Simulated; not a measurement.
# WS: one candidate structure, part 2 of 3

Aim: relax WS from this start, FeB type (Pnma, No. 62), and see where it ends.

DFT PBE, scalar-relativistic, plane waves, PAW. Earlier steps stand in the parts before.

**3. A loose first relaxation**

Input file input.yaml:

```yaml
crystal:
  lattice:
    - [7.3209743293, 0.0, 0.0]
    - [0.0, 3.9249482028, 0.0]
    - [0.0, 0.0, 5.399801448]
  atoms:
    - { symbol: W, position: [0.18, 0.25, 0.125] }
    - { symbol: W, position: [0.82, 0.75, 0.875] }
    - { symbol: W, position: [0.32, 0.75, 0.625] }
    - { symbol: W, position: [0.68, 0.25, 0.375] }
    - { symbol: S, position: [0.036, 0.25, 0.61] }
    - { symbol: S, position: [0.964, 0.75, 0.39] }
    - { symbol: S, position: [0.464, 0.75, 0.11] }
    - { symbol: S, position: [0.536, 0.25, 0.89] }
basis:
  ecutwfc: 420
kpoints:
  mp_grid: { grid: [4, 4, 4] }
hamiltonian:
  xc: pbe
scf:
  occupations: { method: gaussian, width: 0.1 }
  lower_state_search: "off"
output:
  forces: true
  stress: true
  eigenvalues: true
relax:
  adjacent_minimum: "off"
  f_tol: 0.04
  max_steps: 70
  cell: { stress_tol: 0.4 }
```

Started as:

```console
dft run input.yaml --threads 1 --pin off --max-ram 2560MiB --backend cpu --events-out ev --progress --plain --runs-dir out
```

Log:

```text
Warning: RAYON_NUM_THREADS=1 ignored (pool sized by the plan → 1); use --threads N
Engine: dft, aarch64-unknown-linux-gnu
Pseudopotentials: kind: paw
Pseudopotential: W, paw, valence charge 14, recommended cutoff 420 eV (normal), W.paw
Pseudopotential: S, paw, valence charge 6, recommended cutoff 420 eV (normal), S.paw
Functional definition: PBE
  parameter kappa = 0.804
  parameter beta = 0.06672455060314922
  exchange = pbe_x(kappa = kappa, mu = beta*pi^2/3)
  correlation = pbe_c(beta = beta)
Crystal: 8 atoms, lattice volume = 155.160 Å³
Basis set: ecut = 420 eV, 3019 PW (Γ), exchange–correlation on 100×54×80 points (8 copies of the dense FFT grid, shifted against one another)
Bands: 48, of which v1, the nominal top of the filled ones, is band 40 counted from 1 (39 counted from 0)
Symmetry: 8 space group operations
Space group: Pnma (ITA 62), of the structure as read, at distance tolerance 5.4e-5 Å
k-points: 27 of 64
Non-local potential: W, projectors of the file, l = 0: 3, l = 1: 2, l = 2: 2, l = 3: 1
Non-local potential: S, projectors of the file, l = 0: 2, l = 1: 2, l = 2: 2
PAW form: soft (Blöchl's): semilocal exchange-correlation on the pseudo side does not see the compensation charge
PAW one-centre angular grid: W, 590 points (default); XC on 64 Gauss nodes
PAW one-centre angular grid: S, 110 points (default); XC on 64 Gauss nodes
Initial density: superposition of atomic densities (neutral atoms: chi_scale 0, normalization atom), corrected by the library's trained network
Initial wavefunctions: pseudopotential atomic-orbital guess
Functional: x = pbe(κ = 0.804, μ = 0.2195149727645171), c = pbe(β = 0.06672455060314922)
SCF iter   1: F=—  HF=-45132.276198 eV  |F-HF|=—  |Δ(HF+E_count)|=         —  Δρ=7.32e-3  dr2=4.78e-2  ethr=1.77e-3  ⟨swp⟩=4.8  Hψ=4777  notcnv=0
preconditioner: auto → Kerker (q_TF=auto, 2.443 Å⁻¹)  [metal: Δε(μ)=0.024 eV  Ē_g=5.912 eV  σ=0.100 eV  W_gap=0.14  n_scr=38 (ndim 8)  ℏωp=20.7 eV  f_vac=0.000  D(μ)=13.33/eV (n_scr^D=166)]
SCF iter   2: F=—  HF=-45132.271550 eV  |F-HF|=—  |Δ(HF+E_count)|=   4.65e-3  Δρ=3.97e-3  dr2=1.24e-2  ethr=5.97e-5  ⟨swp⟩=1.0  Hψ=1513  notcnv=0
SCF iter   3: F=—  HF=-45132.271956 eV  |F-HF|=—  |Δ(HF+E_count)|=   4.06e-4  Δρ=6.01e-4  dr2=4.60e-4  ethr=1.55e-5  ⟨swp⟩=2.0  Hψ=1632  notcnv=0
SCF iter   4: F=—  HF=-45132.271992 eV  |F-HF|=—  |Δ(HF+E_count)|=   3.53e-5  Δρ=1.28e-4  dr2=3.34e-5  ethr=5.75e-7  ⟨swp⟩=2.0  Hψ=1811  notcnv=0
SCF iter   5: F=—  HF=-45132.271894 eV  |F-HF|=—  |Δ(HF+E_count)|=   9.72e-5  Δρ=4.08e-5  dr2=3.28e-6  ethr=4.18e-8  ⟨swp⟩=2.0  Hψ=1838  notcnv=0
SCF iter   6: F=—  HF=-45132.271894 eV  |F-HF|=—  |Δ(HF+E_count)|=   9.86e-8  Δρ=1.02e-5  dr2=1.47e-7  ethr=4.11e-9  ⟨swp⟩=2.2  Hψ=1835  notcnv=0
SCF iter   7: F=-45132.271894 eV  HF=-45132.271894 eV  |F-HF|=5.75e-10  |Δ(HF+E_count)|=   1.35e-8  Δρ=2.00e-6  dr2=5.03e-9  ethr=1.25e-10  ⟨swp⟩=5.9  Hψ=4675  notcnv=0
SCF 1 converged in 7 iterations: F = -45132.271894 eV  dr2 = 5.03e-9
relax step   1: F+E_penalty+E_count = -45132.27189440 eV  Δ(F+E_penalty+E_count) = +0.000e0 eV  max|allowed force component| = 3.019e0 eV/Å  Δτ_max = 0.0000 Å  P = -23.479 GPa  Ω = 155.160 Å³  (7 SCF iters, dr2 threshold 1.00e-7 eV, accepted)
Crystal: 8 atoms, lattice volume = 137.769 Å³
Basis set: ecut = 420 eV, 2723 PW (Γ), exchange–correlation on 100×54×80 points (8 copies of the dense FFT grid, shifted against one another)
Initial density: handed on by an earlier stage of this run
Initial wavefunctions: those handed on with the density
iter 1 solved again at ethr=5.44e-5 eV; its pass at ethr=3.10e-3 eV (dr2=4.35e-2 eV) is discarded
SCF iter   1: F=—  HF=-45136.751910 eV  |F-HF|=—  |Δ(HF+E_count)|=         —  Δρ=7.55e-3  dr2=4.40e-2  ethr=5.44e-5  ⟨swp⟩=1.8  Hψ=7018  notcnv=0
preconditioner: auto → Kerker (q_TF=auto, 2.492 Å⁻¹)  [metal: Δε(μ)=0.014 eV  Ē_g=6.450 eV  σ=0.100 eV  W_gap=0.08  n_scr=38 (ndim 8)  ℏωp=21.9 eV  f_vac=0.000  D(μ)=9.87/eV (n_scr^D=102)]
SCF iter   2: F=—  HF=-45136.750107 eV  |F-HF|=—  |Δ(HF+E_count)|=   1.80e-3  Δρ=4.52e-3  dr2=1.64e-2  ethr=5.44e-5  ⟨swp⟩=1.0  Hψ=1296  notcnv=0
SCF iter   3: F=—  HF=-45136.749587 eV  |F-HF|=—  |Δ(HF+E_count)|=   5.20e-4  Δρ=4.91e-4  dr2=3.57e-4  ethr=2.05e-5  ⟨swp⟩=1.0  Hψ=1296  notcnv=0
SCF iter   4: F=—  HF=-45136.749646 eV  |F-HF|=—  |Δ(HF+E_count)|=   5.89e-5  Δρ=1.25e-4  dr2=2.31e-5  ethr=4.47e-7  ⟨swp⟩=2.3  Hψ=1901  notcnv=0
SCF iter   5: F=—  HF=-45136.749645 eV  |F-HF|=—  |Δ(HF+E_count)|=   9.31e-7  Δρ=3.07e-5  dr2=1.58e-6  ethr=2.89e-8  ⟨swp⟩=2.6  Hψ=1910  notcnv=0
SCF iter   6: F=-45136.749645 eV  HF=-45136.749645 eV  |F-HF|=7.53e-9  |Δ(HF+E_count)|=   3.12e-8  Δρ=5.85e-6  dr2=4.72e-8  ethr=1.00e-9  ⟨swp⟩=5.8  Hψ=4911  notcnv=0
the search or the solves at the SCF's close seem to have found levels that the self-consistency loop had missed (the run counts 1). By its estimate they hold under 1e-12 electrons; where the run keeps them, the occupations were computed again with them
SCF 2 converged in 6 iterations: F = -45136.749645 eV  dr2 = 4.72e-8
relax step   2: F+E_penalty+E_count = -45136.74964520 eV  Δ(F+E_penalty+E_count) = -4.478e0 eV  max|allowed force component| = 3.639e0 eV/Å  Δτ_max = 0.1160 Å  P = -19.627 GPa  Ω = 137.769 Å³  energy of the carried Pulay correction = +2.795e-3 eV  (6 SCF iters, dr2 threshold 8.00e-7 eV, accepted)
Crystal: 8 atoms, lattice volume = 123.957 Å³
Basis set: ecut = 420 eV, 2435 PW (Γ), exchange–correlation on 100×54×80 points (8 copies of the dense FFT grid, shifted against one another)
iter 1 solved again at ethr=1.49e-4 eV; its pass at ethr=3.10e-3 eV (dr2=1.19e-1 eV) is discarded
SCF iter   1: F=—  HF=-45141.303980 eV  |F-HF|=—  |Δ(HF+E_count)|=         —  Δρ=1.12e-2  dr2=1.20e-1  ethr=1.49e-4  ⟨swp⟩=1.1  Hψ=7256  notcnv=0
preconditioner: auto → Kerker (q_TF=auto, 2.536 Å⁻¹)  [metal: Δε(μ)=0.024 eV  Ē_g=7.078 eV  σ=0.100 eV  W_gap=0.13  n_scr=36 (ndim 8)  ℏωp=23.1 eV  f_vac=0.000  D(μ)=6.69/eV (n_scr^D=56)]
SCF iter   2: F=—  HF=-45141.287478 eV  |F-HF|=—  |Δ(HF+E_count)|=   1.65e-2  Δρ=6.85e-3  dr2=4.60e-2  ethr=1.49e-4  ⟨swp⟩=1.0  Hψ=1296  notcnv=0
SCF iter   3: F=—  HF=-45141.278453 eV  |F-HF|=—  |Δ(HF+E_count)|=   9.03e-3  Δρ=7.23e-4  dr2=5.91e-4  ethr=5.75e-5  ⟨swp⟩=2.1  Hψ=1892  notcnv=0
SCF iter   4: F=—  HF=-45141.278485 eV  |F-HF|=—  |Δ(HF+E_count)|=   3.26e-5  Δρ=2.01e-4  dr2=4.95e-5  ethr=7.39e-7  ⟨swp⟩=2.2  Hψ=2003  notcnv=0
SCF iter   5: F=—  HF=-45141.278486 eV  |F-HF|=—  |Δ(HF+E_count)|=   3.83e-7  Δρ=4.38e-5  dr2=2.67e-6  ethr=6.19e-8  ⟨swp⟩=2.4  Hψ=2106  notcnv=0
SCF iter   6: F=-45141.278486 eV  HF=-45141.278486 eV  |F-HF|=1.19e-8  |Δ(HF+E_count)|=   4.18e-8  Δρ=9.37e-6  dr2=9.14e-8  ethr=1.00e-9  ⟨swp⟩=6.4  Hψ=5143  notcnv=0
SCF 3 converged in 6 iterations: F = -45141.278486 eV  dr2 = 9.14e-8
relax step   3: F+E_penalty+E_count = -45141.27848582 eV  Δ(F+E_penalty+E_count) = -4.529e0 eV  max|allowed force component| = 2.690e0 eV/Å  Δτ_max = 0.1783 Å  P = -10.375 GPa  Ω = 123.957 Å³  energy of the carried Pulay correction = +5.265e-3 eV  (6 SCF iters, dr2 threshold 8.00e-7 eV, accepted)
[... from here on, the SCF cycles and remarks between the steps are left out ...]
relax step   4: F+E_penalty+E_count = -45143.36915405 eV  Δ(F+E_penalty+E_count) = -2.091e0 eV  max|allowed force component| = 1.534e0 eV/Å  Δτ_max = 0.1689 Å  P = +3.064 GPa  Ω = 116.493 Å³  energy of the carried Pulay correction = +6.704e-3 eV  (6 SCF iters, dr2 threshold 8.00e-7 eV, accepted)
relax step   5: F+E_penalty+E_count = -45144.42741211 eV  Δ(F+E_penalty+E_count) = -1.058e0 eV  max|allowed force component| = 3.625e-1 eV/Å  Δτ_max = 0.1177 Å  P = -0.003 GPa  Ω = 116.114 Å³  energy of the carried Pulay correction = +6.780e-3 eV  (6 SCF iters, dr2 threshold 8.00e-7 eV, accepted)
relax step   6: F+E_penalty+E_count = -45144.45910362 eV  Δ(F+E_penalty+E_count) = -3.169e-2 eV  max|allowed force component| = 3.866e-1 eV/Å  Δτ_max = 0.1260 Å  P = +2.493 GPa  Ω = 116.484 Å³  energy of the carried Pulay correction = +6.706e-3 eV  (6 SCF iters, dr2 threshold 8.00e-7 eV, accepted)
relax step   7: F+E_penalty+E_count = -45144.52682579 eV  Δ(F+E_penalty+E_count) = -6.772e-2 eV  max|allowed force component| = 2.000e-1 eV/Å  Δτ_max = 0.0579 Å  P = -1.186 GPa  Ω = 117.416 Å³  energy of the carried Pulay correction = +6.522e-3 eV  (6 SCF iters, dr2 threshold 8.00e-7 eV, accepted)
relax step   8: F+E_penalty+E_count = -45144.63962532 eV  Δ(F+E_penalty+E_count) = -1.128e-1 eV  max|allowed force component| = 3.294e-1 eV/Å  Δτ_max = 0.0752 Å  P = -1.818 GPa  Ω = 117.718 Å³  energy of the carried Pulay correction = +6.463e-3 eV  (6 SCF iters, dr2 threshold 8.00e-7 eV, accepted)
relax step   9: F+E_penalty+E_count = -45144.97780239 eV  Δ(F+E_penalty+E_count) = -3.382e-1 eV  max|allowed force component| = 4.891e-1 eV/Å  Δτ_max = 0.1629 Å  P = +0.099 GPa  Ω = 117.158 Å³  energy of the carried Pulay correction = +6.573e-3 eV  (6 SCF iters, dr2 threshold 8.00e-7 eV, accepted)
relax step  10: F+E_penalty+E_count = -45145.25563567 eV  Δ(F+E_penalty+E_count) = -2.778e-1 eV  max|allowed force component| = 6.033e-1 eV/Å  Δτ_max = 0.1987 Å  P = +3.954 GPa  Ω = 114.996 Å³  energy of the carried Pulay correction = +7.003e-3 eV  (6 SCF iters, dr2 threshold 8.00e-7 eV, accepted)
relax step  11: F+E_penalty+E_count = -45145.49803761 eV  Δ(F+E_penalty+E_count) = -2.424e-1 eV  max|allowed force component| = 4.718e-1 eV/Å  Δτ_max = 0.2000 Å  P = +2.868 GPa  Ω = 114.682 Å³  energy of the carried Pulay correction = +7.066e-3 eV  (6 SCF iters, dr2 threshold 8.00e-7 eV, accepted)
relax step  12: F+E_penalty+E_count = -45145.60156571 eV  Δ(F+E_penalty+E_count) = -1.035e-1 eV  max|allowed force component| = 5.000e-2 eV/Å  Δτ_max = 0.0715 Å  P = +0.249 GPa  Ω = 115.665 Å³  energy of the carried Pulay correction = +6.869e-3 eV  (6 SCF iters, dr2 threshold 8.00e-7 eV, accepted)
relax step  13: F+E_penalty+E_count = -45145.60262713 eV  Δ(F+E_penalty+E_count) = -1.061e-3 eV  max|allowed force component| = 2.149e-2 eV/Å  Δτ_max = 0.0124 Å  P = +0.004 GPa  Ω = 115.671 Å³  energy of the carried Pulay correction = +6.868e-3 eV  (6 SCF iters, dr2 threshold 1.56e-7 eV, accepted)
relax step  14: F+E_penalty+E_count = -45145.59847452 eV  Δ(F+E_penalty+E_count) = +4.153e-3 eV  max|allowed force component| = 2.188e-2 eV/Å  Δτ_max = 0.0000 Å  P = -0.006 GPa  Ω = 115.671 Å³  stress off target by 4.17e-1 GPa  SCF on the basis re-selected at this cell (its energy is not comparable with the rows above)  (6 SCF iters)
relax step  15: F+E_penalty+E_count = -45145.59898101 eV  Δ(F+E_penalty+E_count) = -5.065e-4 eV  max|allowed force component| = 1.749e-2 eV/Å  Δτ_max = 0.0098 Å  P = +0.131 GPa  Ω = 115.382 Å³  energy of the carried Pulay correction = +7.987e-5 eV  (6 SCF iters, dr2 threshold 4.34e-7 eV, accepted)
iter 1 solved again at ethr=2.48e-8 eV; its pass at ethr=3.10e-3 eV (dr2=1.99e-5 eV) is discarded
SCF iter   1: F=—  HF=-45145.598923 eV  |F-HF|=—  |Δ(HF+E_count)|=         —  Δρ=7.55e-6  dr2=9.00e-9  ethr=2.48e-8  ⟨swp⟩=3.7  Hψ=9035  notcnv=0
preconditioner: auto → Kerker (q_TF=auto, 2.567 Å⁻¹)  [metal: Δε(μ)=0.008 eV  Ē_g=7.688 eV  σ=0.100 eV  W_gap=0.05  n_scr=36 (ndim 8)  ℏωp=24.0 eV  f_vac=0.000  D(μ)=4.36/eV (n_scr^D=36)]
SCF iter   2: F=—  HF=-45145.598900 eV  |F-HF|=—  |Δ(HF+E_count)|=   2.24e-5  Δρ=3.98e-6  dr2=2.47e-9  ethr=1.13e-11  ⟨swp⟩=3.0  Hψ=2768  notcnv=0
iter 3 did not close the SCF: its close was put off for the readings that it lacked (scf_convergence_deferred on its scf_iter line)
SCF iter   3: F=-45145.598900 eV  HF=-45145.598900 eV  |F-HF|=2.18e-11  |Δ(HF+E_count)|=   3.08e-9  Δρ=4.99e-7  dr2=6.39e-11  ethr=3.08e-12  ⟨swp⟩=3.0  Hψ=2450  notcnv=0
iter 4 did not close the SCF: its close was put off for the readings that it lacked (scf_convergence_deferred on its scf_iter line)
SCF iter   4: F=-45145.598900 eV  HF=-45145.598900 eV  |F-HF|=7.28e-12  |Δ(HF+E_count)|=  2.18e-11  Δρ=1.48e-7  dr2=9.68e-12  ethr=1.00e-12  ⟨swp⟩=1.0  Hψ=1296  notcnv=0
iter 5 did not close the SCF: its close was put off for the readings that it lacked (scf_convergence_deferred on its scf_iter line)
SCF iter   5: F=-45145.598900 eV  HF=-45145.598900 eV  |F-HF|=1.46e-11  |Δ(HF+E_count)|=  2.18e-11  Δρ=2.32e-8  dr2=3.44e-13  ethr=1.00e-12  ⟨swp⟩=1.0  Hψ=1296  notcnv=0
iter 6 did not close the SCF: its close was put off for the readings that it lacked (scf_convergence_deferred on its scf_iter line)
SCF iter   6: F=-45145.598900 eV  HF=-45145.598900 eV  |F-HF|=7.28e-12  |Δ(HF+E_count)|=    0.00e0  Δρ=3.17e-9  dr2=5.93e-15  ethr=1.00e-12  ⟨swp⟩=1.0  Hψ=1296  notcnv=0
SCF iter   7: F=-45145.598900 eV  HF=-45145.598900 eV  |F-HF|=7.28e-12  |Δ(HF+E_count)|=    0.00e0  Δρ=9.21e-10  dr2=7.51e-16  ethr=1.00e-12  ⟨swp⟩=1.0  Hψ=2700  notcnv=0
SCF 16 converged in 7 iterations: F = -45145.598900 eV  dr2 = 7.51e-16
relax step  16: F+E_penalty+E_count = -45145.59890021 eV  Δ(F+E_penalty+E_count) = +8.081e-5 eV  max|allowed force component| = 1.749e-2 eV/Å  Δτ_max = 0.0000 Å  P = +0.131 GPa  Ω = 115.382 Å³  stress off target by 3.46e-1 GPa  SCF on the basis re-selected at this cell (its energy is not comparable with the rows above)  (7 SCF iters)
basis re-selected at this cell: Δ(F+E_penalty+E_count) = +8.081e-5 eV, ΔP = -0.000 GPa vs the last step (what re-selecting the basis moved, of the pressure what is left beyond the Pulay correction that the steps carried, after the strain that the cell walked since its last selection, with what the two solves' SCF thresholds leave and, on support functions, any second-order correction that the steps lacked; it is no measure of the basis error at this ecutwfc). This SCF's stress stands 3.46e-1 GPa from its target on what of the cell is left free (relax.cell.stress_tol is 4.00e-1 GPa) and its largest allowed force component is 1.75e-2 eV/Å (relax.f_tol is 4.00e-2 eV/Å): within both
SCF converged after 7 iterations
Free energy (F): -45145.598900 eV
Harris-Foulkes:  -45145.598900 eV  (|F-HF|=7.28e-12)
Internal energy: -45145.577108 eV  (E = F + TS)
E sigma→0 (E₀):  -45145.588004 eV
Entropy (-TS):   -0.021792 eV (-2.724 meV/atom)
Fermi energy:    18.676038 eV
--- Per-component energies (eV) ---
  E_band       = -319.661110
  E_kinetic    = 2253.889426
  E_local      = -3157.446048  (includes V_loc(G=0)·N_el)
  E_nonlocal   = 119.513118
  E_hartree    = 1151.294251
  E_xc         = -1462.065028
  E_vxc        = -1313.874377  (∫ρ·V_xc dr)
  E_paw        = -36654.235953  (= ΣΔE_a)
  E_vpaw       = -524.331492  (= ΣTr[D̂ρ^β])
  E_aug_tail   = -0.000239  (compensation charges beyond the density's cutoff)
  E_ewald      = -7396.526635
  E_smearing   = -0.021792  (= −TS)
  E_closure    = 0.000000  (closes the sum)
  Σ components = -45145.598900   (vs F -45145.598900, Δ=0.00e0)
--- Forces (eV/Å), atoms counted from 1 ---
  atom   1  W      0.01749178    -0.00000000     0.00457560
  atom   2  W     -0.01749178    -0.00000000    -0.00457560
  atom   3  W     -0.01749178     0.00000000     0.00457560
  atom   4  W      0.01749178    -0.00000000    -0.00457560
  atom   5  S      0.00128872     0.00000000     0.00639613
  atom   6  S     -0.00128872    -0.00000000    -0.00639613
  atom   7  S     -0.00128872    -0.00000000     0.00639613
  atom   8  S      0.00128872     0.00000000    -0.00639613
  max |Σ_I F_I| component: 2.60e-18 eV/Å
--- Stress (GPa, compression-positive) ---
        0.236935       0.000000       0.000000
        0.000000      -0.189978       0.000000
        0.000000       0.000000       0.345881
  P = ⅓ Tr σ = 0.1309 GPa (1.309 kbar)
--- Band table (eV; the first three rows and the last of 27) ---
  k-point 0: bands = ["-55.5729", "-55.5645", "-55.5442", "-55.5370", "-20.0502", "-20.0438", "-20.0160", "-20.0089", "-19.9854", "-19.9111", "-19.7963", "-19.7796", "-19.7491", "-19.7309", "-19.7217", "-19.7195", "1.5737", "3.4526", "3.7579", "4.6008", "9.8887", "10.2792", "10.6864", "10.7068", "11.7139", "12.4936", "13.1434", "13.6042", "14.4615", "14.6359", "14.8389", "15.0654", "15.1886", "15.7188", "15.7750", "17.6591", "17.9830", "18.4264", "18.4583", "19.4038", "19.5089", "19.6681", "19.7436", "19.9189", "20.4648", "20.9775", "21.1760", "21.4101"]
  k-point 1: bands = ["-55.5687", "-55.5605", "-55.5484", "-55.5410", "-20.0227", "-20.0137", "-20.0080", "-19.9758", "-19.9341", "-19.9291", "-19.8330", "-19.8136", "-19.7979", "-19.7573", "-19.7404", "-19.7098", "2.0000", "3.6373", "3.6816", "4.5919", "9.2867", "10.4122", "10.8865", "11.1521", "12.1811", "12.5370", "12.5814", "13.4460", "13.5585", "14.0357", "14.3312", "14.8939", "16.2645", "16.3412", "16.7476", "16.8119", "17.3524", "17.9769", "18.2200", "18.2753", "18.3065", "18.6132", "20.0533", "20.5745", "20.7076", "21.0801", "21.1577", "21.2146"]
  k-point 2: bands = ["-55.5585", "-55.5585", "-55.5507", "-55.5507", "-19.9868", "-19.9868", "-19.9210", "-19.9210", "-19.9149", "-19.9149", "-19.8951", "-19.8951", "-19.8394", "-19.8394", "-19.7220", "-19.7220", "2.9612", "2.9612", "4.2157", "4.2157", "9.9769", "9.9769", "11.5376", "11.5376", "11.5383", "11.5383", "12.8828", "12.8828", "13.0661", "13.0661", "15.0736", "15.0736", "15.9809", "15.9809", "17.7531", "17.7531", "18.0030", "18.0030", "18.0739", "18.0739", "18.5360", "18.5360", "18.6227", "18.6227", "19.2371", "19.2371", "21.4383", "21.4383"]
  k-point 26: bands = ["-55.5544", "-55.5544", "-55.5544", "-55.5544", "-20.0871", "-20.0871", "-20.0871", "-20.0871", "-19.8381", "-19.8381", "-19.8381", "-19.8381", "-19.7288", "-19.7288", "-19.7288", "-19.7288", "3.8389", "3.8389", "3.8389", "3.8389", "9.9172", "9.9172", "9.9172", "9.9172", "12.7827", "12.7827", "12.7827", "12.7827", "13.5287", "13.5287", "13.5287", "13.5287", "16.9743", "16.9743", "16.9743", "16.9743", "18.1248", "18.1248", "18.1248", "18.1248", "20.0559", "20.0559", "20.0559", "20.0559", "20.8582", "20.8582", "20.8582", "20.8582"]
--- Relaxed structure (14 steps of the walk, 14 accepted, 2 SCFs on fresh bases) ---
  F+E_penalty+E_count = -45145.59890021 eV   max|allowed force component| = 1.749e-2 eV/Å   (the final SCF, on the basis selected at the relaxed cell)
  cell:  # Å, volume = 115.3823 Å³
    - [6.391124685795497, 5.6414097450103595e-33, 5.510213961041498e-33]
    - [5.4159729318059756e-33, 4.036288553761932, -9.319660594694269e-34]
    - [4.064221507585404e-33, -1.2821651184644431e-33, 4.472800916721963]
  atoms:
    - { symbol: W, position: [0.20391605260254586, 0.25, 0.249527310238129] }
    - { symbol: W, position: [0.7960839473974544, 0.75, 0.7504726897618709] }
    - { symbol: W, position: [0.2960839473974543, 0.75, 0.7495273102381289] }
    - { symbol: W, position: [0.7039160526025456, 0.25, 0.2504726897618711] }
    - { symbol: S, position: [0.06414103813792164, 0.25, 0.7495404056565232] }
    - { symbol: S, position: [0.9358589618620785, 0.75, 0.25045959434347687] }
    - { symbol: S, position: [0.4358589618620784, 0.75, 0.24954040565652316] }
    - { symbol: S, position: [0.5641410381379215, 0.25, 0.7504595943434766] }
```

It took 3.6 min on 1 thread of Arm Neoverse V1, shared host; peak memory 0.47 GiB.

Step by step:

```
step  E - E(step 1) (eV/cell)  largest force component (eV/Å)  pressure (GPa)  volume (Å³)
   1                   0.0000                          3.0192          -23.48       155.16
   2                  -4.4778                          3.6392          -19.63       137.77
   3                  -9.0066                          2.6903          -10.38       123.96
   4                 -11.0973                          1.5339            3.06       116.49
   5                 -12.1555                          0.3625            0.00       116.11
   6                 -12.1872                          0.3866            2.49       116.48
   7                 -12.2549                          0.2000           -1.19       117.42
   8                 -12.3677                          0.3294           -1.82       117.72
   9                 -12.7059                          0.4891            0.10       117.16
  10                 -12.9837                          0.6033            3.95       115.00
  11                 -13.2261                          0.4718            2.87       114.68
  12                 -13.3297                          0.0500            0.25       115.67
  13                 -13.3307                          0.0215            0.00       115.67
  14                 -13.3266                          0.0219           -0.01       115.67
  15                 -13.3271                          0.0175            0.13       115.38
  16                 -13.3270                          0.0175            0.13       115.38
```

Step 1 is the start. Steps 14, 16 each repeat the geometry before them on a plane-wave basis chosen anew, so the energy can jump there without any move.

|  | before | after | change |
| --- | --- | --- | --- |
| a (Å) | 7.321 | 6.391 | -12.7 % |
| b (Å) | 3.925 | 4.036 | +2.8 % |
| c (Å) | 5.400 | 4.473 | -17.2 % |
| volume (Å³/atom) | 19.40 | 14.42 | -25.6 % |
| shortest distance (Å) | 2.354 | 2.408 | +2.3 % |
| space group (0.01 Å) | Pnma | Pmmn | changed |

Forces and stress were held to the start's 8 operations: a distortion of lower symmetry was not tested.

[end of part 2 of 3]
